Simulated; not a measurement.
# BaCu4As2: the cost of one run

Program: an electronic-structure code. Level of theory: DFT PBE+U, PAW, plane waves, scalar-relativistic; U − J = 3.1 eV on Cu d. These are calculated values, not measurements.

## (1) Starting point

Symmetry: R-3m, No. 166, trigonal system. The conventional cell has a = 4.234 Å, b = 4.234 Å, c = 24.475 Å, α = 90.00°, β = 90.00°, γ = 120.00°. Around Cu (site symmetry 3m) lie 4 As at 2.44 to 2.78 Å and 6 Cu at 2.59 to 2.69 Å. Cu (site symmetry 3m) is surrounded by 3 As at 2.49 Å and 4 Cu at 2.59 to 2.82 Å. Around Ba (site symmetry -3m) lie 6 As at 3.29 Å and 8 Cu at 3.52 to 3.62 Å. As (site symmetry 3m) is surrounded by 7 Cu at 2.44 to 2.78 Å and 3 Ba at 3.29 Å.

Structure file:

```
CELL_PARAMETERS angstrom
2.11700 1.22225 8.15833
-2.11700 1.22225 8.15833
0.00000 -2.44450 8.15833
ATOMIC_POSITIONS crystal
Cu 0.14380 0.14380 0.14380
Cu 0.85620 0.85620 0.85620
Cu 0.44230 0.44230 0.44230
Cu 0.55770 0.55770 0.55770
Ba 0.00000 0.00000 0.00000
As 0.24360 0.24360 0.24360
As 0.75640 0.75640 0.75640
```

Atoms are counted from 1 in the order of input.yaml (As7 and so on).

First come: parallel moments, plain SCF; opposed moments +--+, plain SCF; no spin polarisation; spin on, no moments given (the program may seed its own), plain SCF. What is tried next depends on their ends.

“Plain SCF” means no search for lower states. 

Moments by site are taken inside atomic spheres; the rest lies between them.

## (2) Parallel moments, plain SCF

Contents of input.yaml:

```yaml
crystal:
  lattice:
    - [2.11699966, 1.22225032, 8.15833]
    - [-2.11699966, 1.22225032, 8.15833]
    - [0.0, -2.44450065, 8.15833]
  atoms:
    - { symbol: Cu, position: [0.1438, 0.1438, 0.1438], spin: 1.0 }
    - { symbol: Cu, position: [0.8562, 0.8562, 0.8562], spin: 1.0 }
    - { symbol: Cu, position: [0.4423, 0.4423, 0.4423], spin: 1.0 }
    - { symbol: Cu, position: [0.5577, 0.5577, 0.5577], spin: 1.0 }
    - { symbol: Ba, position: [0.0, 0.0, 0.0] }
    - { symbol: As, position: [0.2436, 0.2436, 0.2436] }
    - { symbol: As, position: [0.7564, 0.7564, 0.7564] }
magnetization:
  spin_polarized: true
hamiltonian:
  xc: pbe
  pseudopotentials: { kind: paw }
  hubbard: { sites: [{ species: Cu, l: d, u_eff: 3.1 }] }
basis:
  ecutwfc: 420
kpoints:
  mp_grid: { grid: [5, 5, 5] }
scf:
  occupations: { method: fermi_dirac, width: 0.05 }
  lower_state_search: "off"
output:
  forces: true
  stress: true
```

Run with:

```bash
$ dft run input.yaml --threads 2 --pin off --max-ram 5120MiB --backend cpu --events-out ev --progress --plain --runs-dir out
```

Q: Estimate wall time and peak memory on 2 threads of Arm Neoverse V2, shared host.

About 20 s, with a peak of 0.7 GiB.
